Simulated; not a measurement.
**MgZn3O4: lattice vibrations and screening**

This session takes MgZn3O4 and sets out to find the equilibrium cell, relax to small forces and stress and get the zone-centre modes.

Computed with an electronic-structure code (DFT PBEsol, scalar-relativistic, plane waves, PAW, unless a step's input says otherwise).

### Step 1. The starting structure

The structure is monoclinic, space group Pm (No. 6). Conventional cell: a = 5.202 Å, b = 3.247 Å, c = 5.624 Å, α = 90.00°, β = 90.00°, γ = 90.00°. Around Mg (site symmetry m) lie 4 O at 1.97 to 1.98 Å. Zn (site symmetry m) has 4 O at 1.97 to 1.98 Å as nearest neighbours. Around O (site symmetry m) lie 2 Zn at 1.97 to 1.98 Å and 2 Mg at 1.98 Å. O (site symmetry m) has 3 Zn at 1.97 to 1.98 Å and 1 Mg at 1.98 Å as nearest neighbours. O (site symmetry m) is surrounded by 1 Mg at 1.97 Å and 3 Zn at 1.98 Å. O (site symmetry m) has 4 Zn at 1.97 to 1.98 Å as nearest neighbours.

Coordinates:

```cif
data_structure
_symmetry_space_group_name_H-M 'Pm'
_symmetry_Int_Tables_number 6
_cell_length_a 5.2022
_cell_length_b 3.2471
_cell_length_c 5.6242
_cell_angle_alpha 90.000
_cell_angle_beta 90.000
_cell_angle_gamma 90.000
_cell_volume 95.01
loop_
_atom_site_label
_atom_site_type_symbol
_atom_site_symmetry_multiplicity
_atom_site_Wyckoff_symbol
_atom_site_fract_x
_atom_site_fract_y
_atom_site_fract_z
_atom_site_occupancy
Mg1 Mg 1 b 0.50000 0.50000 0.16667 1
Zn1 Zn 1 a 0.50000 0.00000 0.66667 1
Zn2 Zn 1 a 0.00000 0.00000 0.33333 1
Zn3 Zn 1 b 0.00000 0.50000 0.83333 1
O1 O 1 a 0.62099 0.00000 0.33333 1
O2 O 1 b 0.62099 0.50000 0.83333 1
O3 O 1 b 0.12099 0.50000 0.16667 1
O4 O 1 a 0.12099 0.00000 0.66667 1
```

### Step 2. Probe: one point at the start

Contents of input.yaml:

```yaml
crystal:
  lattice:
    - [-3.247125, 0.0, 0.0]
    - [0.0, 0.0, -5.20221162]
    - [0.0, -5.62418548, 0.0]
  atoms:
    - { symbol: Mg, position: [0.5, 0.5, 0.16666667] }
    - { symbol: Zn, position: [0.0, 0.5, 0.66666667] }
    - { symbol: Zn, position: [1.0, 0.0, 0.33333333] }
    - { symbol: Zn, position: [0.5, 0.0, 0.83333333] }
    - { symbol: O, position: [1.0, 0.62099, 0.33333333] }
    - { symbol: O, position: [0.5, 0.62099, 0.83333333] }
    - { symbol: O, position: [0.5, 0.12099, 0.16666667] }
    - { symbol: O, position: [0.0, 0.12099, 0.66666667] }
basis:
  ecutwfc: 420
kpoints:
  mp_grid: { grid: [6, 4, 4] }
hamiltonian:
  xc: pbesol
scf:
  occupations: { method: gaussian, width: 0.1 }
output:
  forces: true
  stress: true
  eigenvalues: true
```

The run is started by

```console
dft run input.yaml --threads 2 --pin off --max-ram 5120MiB --backend cpu --events-out ev --progress --plain --runs-dir out
```

The program printed:

```text
Warning: RAYON_NUM_THREADS=2 ignored (pool sized by the plan → 2); use --threads N
Engine: dft, aarch64-unknown-linux-gnu
Pseudopotentials: kind: paw
Pseudopotential: Mg, paw, valence charge 10, recommended cutoff 420 eV (normal), Mg.paw
Pseudopotential: Zn, paw, valence charge 12, recommended cutoff 420 eV (normal), Zn.paw
Pseudopotential: O, paw, valence charge 6, recommended cutoff 420 eV (normal), O.paw
Functional definition: PBEsol
  exchange = pbesol_x
  correlation = pbesol_c
Crystal: 8 atoms, lattice volume = 95.005 Å³
Basis set: ecut = 420 eV, 1865 PW (Γ), exchange–correlation on 48×72×80 points (8 copies of the dense FFT grid, shifted against one another)
Bands: 43, of which v1, the nominal top of the filled ones, is band 35 counted from 1 (34 counted from 0)
Symmetry: 2 space group operations
Space group: Pm (ITA 6), of the structure as read, at distance tolerance 4.6e-5 Å
k-points: 40 of 96 (time reversal used)
Non-local potential: Mg, projectors of the file, l = 0: 3, l = 1: 2, l = 2: 1
Non-local potential: Zn, projectors of the file, l = 0: 2, l = 1: 2, l = 2: 3, l = 3: 1
Non-local potential: O, projectors of the file, l = 0: 2, l = 1: 2, l = 2: 1
PAW form: soft (Blöchl's): semilocal exchange-correlation on the pseudo side does not see the compensation charge
PAW frozen core: Mg, regenerated for the run's functional, and the local potential with it (the file was generated under x = pbe(κ = 0.804, μ = 0.2195149727645171), c = pbe(β = 0.06672455060314922))
PAW frozen core: Zn, regenerated for the run's functional, and the local potential with it (the file was generated under x = pbe(κ = 0.804, μ = 0.2195149727645171), c = pbe(β = 0.06672455060314922))
PAW frozen core: O, regenerated for the run's functional, and the local potential with it (the file was generated under x = pbe(κ = 0.804, μ = 0.2195149727645171), c = pbe(β = 0.06672455060314922))
PAW one-centre angular grid: Mg, 110 points (default); XC on 64 Gauss nodes
PAW one-centre angular grid: Zn, 590 points (default); XC on 64 Gauss nodes
PAW one-centre angular grid: O, 110 points (default); XC on 64 Gauss nodes
Initial density: superposition of atomic densities (neutral atoms: chi_scale 0, normalization atom), corrected by the library's trained network
Initial wavefunctions: pseudopotential atomic-orbital guess
Functional: x = pbesol(κ = 0.804, μ = 0.12345679012345678), c = pbesol(β = 0.046)
SCF iter   1: F=—  HF=-14002.102830 eV  |F-HF|=—  |Δ(HF+E_count)|=         —  Δρ=1.53e-2  dr2=1.83e-1  ethr=1.77e-3  ⟨swp⟩=6.2  Hψ=7230  notcnv=0  defer=7
preconditioner: auto → Resta (q_TF=auto, 2.593 Å⁻¹)  ε∞=6.5  [insulator: Δε(μ)=1.085 eV  Ē_g=12.798 eV  σ=0.100 eV  W_gap=1.00  n_scr=34 (ndim 8)  ℏωp=30.0 eV  f_vac=0.036  D(μ)=0.00/eV (n_scr^D=0)  ε∞_Penn≈6.5]
SCF iter   2: F=—  HF=-14002.052822 eV  |F-HF|=—  |Δ(HF+E_count)|=   5.00e-2  Δρ=2.23e-3  dr2=2.24e-3  ethr=2.62e-4  ⟨swp⟩=2.8  Hψ=3475  notcnv=0  defer=108
SCF iter   3: F=—  HF=-14002.052645 eV  |F-HF|=—  |Δ(HF+E_count)|=   1.76e-4  Δρ=1.16e-3  dr2=1.02e-3  ethr=3.20e-6  ⟨swp⟩=2.7  Hψ=2682  notcnv=0  defer=68
automatic band count: iteration 3 solves 42 bands in place of 43: the levels show a gap, and the empty bands left out lie too high to hold charge; the band table lists the bands solved (type scf.n_extra_bands for more)
SCF iter   4: F=—  HF=-14002.052670 eV  |F-HF|=—  |Δ(HF+E_count)|=   2.47e-5  Δρ=4.85e-4  dr2=2.12e-4  ethr=1.45e-6  ⟨swp⟩=1.0  Hψ=1612  notcnv=0  defer=68
SCF iter   5: F=—  HF=-14002.052657 eV  |F-HF|=—  |Δ(HF+E_count)|=   1.29e-5  Δρ=1.65e-4  dr2=2.44e-5  ethr=3.03e-7  ⟨swp⟩=2.0  Hψ=2947  notcnv=0  defer=68
SCF iter   6: F=—  HF=-14002.052741 eV  |F-HF|=—  |Δ(HF+E_count)|=   8.36e-5  Δρ=7.33e-5  dr2=3.47e-6  ethr=3.48e-8  ⟨swp⟩=2.0  Hψ=2961  notcnv=0  defer=68
SCF iter   7: F=—  HF=-14002.052742 eV  |F-HF|=—  |Δ(HF+E_count)|=   1.27e-6  Δρ=2.00e-5  dr2=3.48e-7  ethr=4.96e-9  ⟨swp⟩=2.0  Hψ=2691  notcnv=0  defer=68
SCF iter   8: F=-14002.052742 eV  HF=-14002.052742 eV  |F-HF|=5.49e-8  |Δ(HF+E_count)|=   1.35e-7  Δρ=8.07e-6  dr2=5.54e-8  ethr=1.43e-10  ⟨swp⟩=7.3  Hψ=6922  notcnv=0
SCF 1 converged in 8 iterations: F = -14002.052742 eV  dr2 = 5.54e-8
SCF converged after 8 iterations
Free energy (F): -14002.052742 eV
Harris-Foulkes:  -14002.052742 eV  (|F-HF|=5.49e-8)
Internal energy: -14002.052742 eV  (E = F + TS)
E sigma→0 (E₀):  -14002.052742 eV
Fermi energy:    7.237009 eV
--- Per-component energies (eV) ---
  E_band       = -246.335225
  E_kinetic    = 1169.065429
  E_local      = -7889.603638  (includes V_loc(G=0)·N_el)
  E_nonlocal   = 2150.851364
  E_hartree    = 3133.248752
  E_xc         = -725.481185
  E_vxc        = -566.892866  (∫ρ·V_xc dr)
  E_paw        = -6274.601458  (= ΣΔE_a)
  E_vpaw       = -1376.268177  (= ΣTr[D̂ρ^β])
  E_aug_tail   = 0.008849  (compensation charges beyond the density's cutoff)
  E_ewald      = -5568.132934
  E_core_change = 2.592079  (= ΣΔE_core)
  E_smearing   = -0.000000  (= −TS)
  E_closure    = -0.000000  (closes the sum)
  Σ components = -14002.052742   (vs F -14002.052742, Δ=0.00e0)
--- Forces (eV/Å), atoms counted from 1 ---
  atom   1  Mg     0.00000000    -0.14864126    -0.22701901
  atom   2  Zn     0.00000000     0.12685994    -0.20699727
  atom   3  Zn     0.00000000    -0.03471974     0.09418700
  atom   4  Zn     0.00000000     0.03537157     0.01276722
  atom   5  O      0.00000000     0.05909825     0.14416770
  atom   6  O      0.00000000    -0.04479224     0.09791189
  atom   7  O      0.00000000     0.02899096     0.03662130
  atom   8  O      0.00000000    -0.02221020     0.04837989
  max |Σ_I F_I| component: 4.27e-5 eV/Å
--- Stress (GPa, compression-positive) ---
       -0.865457       0.000000       0.000000
        0.000000      -1.316610      -0.008523
        0.000000      -0.008522      -0.212521
  P = ⅓ Tr σ = -0.7982 GPa (-7.982 kbar)
--- Band table (eV; the first three rows and the last of 40) ---
  k-point 0: bands = ["-65.7486", "-32.7089", "-32.7030", "-32.6955", "-11.0600", "-10.3573", "-10.2959", "-9.9936", "0.9628", "1.1621", "1.1955", "1.2015", "1.2850", "1.4125", "1.5750", "1.6793", "1.7511", "1.9952", "2.2761", "2.3261", "2.3533", "2.3909", "2.4677", "2.5160", "2.8793", "3.4514", "3.9484", "4.4649", "5.2921", "5.5946", "5.7489", "5.9463", "6.5033", "6.5789", "6.6289", "7.8451", "12.2022", "13.0138", "13.5907", "14.2056", "14.9822", "16.1170"]
  k-point 1: bands = ["-65.7486", "-32.7089", "-32.7030", "-32.6955", "-10.9793", "-10.4775", "-10.2599", "-10.0019", "0.9239", "1.1401", "1.2049", "1.2169", "1.3556", "1.4194", "1.5715", "1.6383", "1.8047", "1.9684", "2.2224", "2.2688", "2.3568", "2.4477", "2.5115", "2.5865", "2.9644", "3.3258", "4.0946", "4.6250", "5.3253", "5.5235", "5.5904", "5.8779", "5.9705", "6.4325", "6.5409", "8.7654", "11.7057", "13.0069", "14.2726", "14.6149", "14.9571", "15.9971"]
  k-point 2: bands = ["-65.7486", "-32.7089", "-32.7031", "-32.6955", "-10.8331", "-10.6527", "-10.2237", "-10.0208", "0.9222", "1.0646", "1.2273", "1.2562", "1.3933", "1.4417", "1.5707", "1.6774", "1.7892", "1.9300", "2.2251", "2.2252", "2.3491", "2.4437", "2.5109", "2.6308", "2.8982", "3.5591", "4.4298", "4.7884", "4.8389", "5.2535", "5.3706", "5.9021", "6.0503", "6.2982", "6.4226", "10.0619", "10.4223", "13.8076", "14.6212", "14.7792", "14.9242", "16.3056"]
  k-point 39: bands = ["-65.7476", "-32.7178", "-32.7073", "-32.6999", "-10.3950", "-10.2357", "-10.1916", "-9.9631", "0.6894", "0.7897", "1.0843", "1.1423", "1.5886", "1.6198", "1.6433", "1.6839", "1.7319", "1.9676", "2.2274", "2.4166", "2.4747", "2.5274", "2.5406", "2.6864", "2.8439", "3.0680", "3.4828", "4.8160", "4.9066", "5.2087", "5.3054", "5.3819", "5.4347", "5.5044", "5.5760", "12.3119", "12.4837", "12.5214", "12.8799", "15.1003", "15.1596", "15.2225"]
```

It took 7 s on 2 threads of Arm Neoverse V2, shared host; peak memory 0.46 GiB.

Read-out: pressure -0.8 GPa, largest force 0.27 eV/Å, gap on this mesh 1.22 eV. By this gap the next run takes a mesh of 8×6×6 and a smearing of 0.02 eV.

(Part 1 of 4 ends here.)
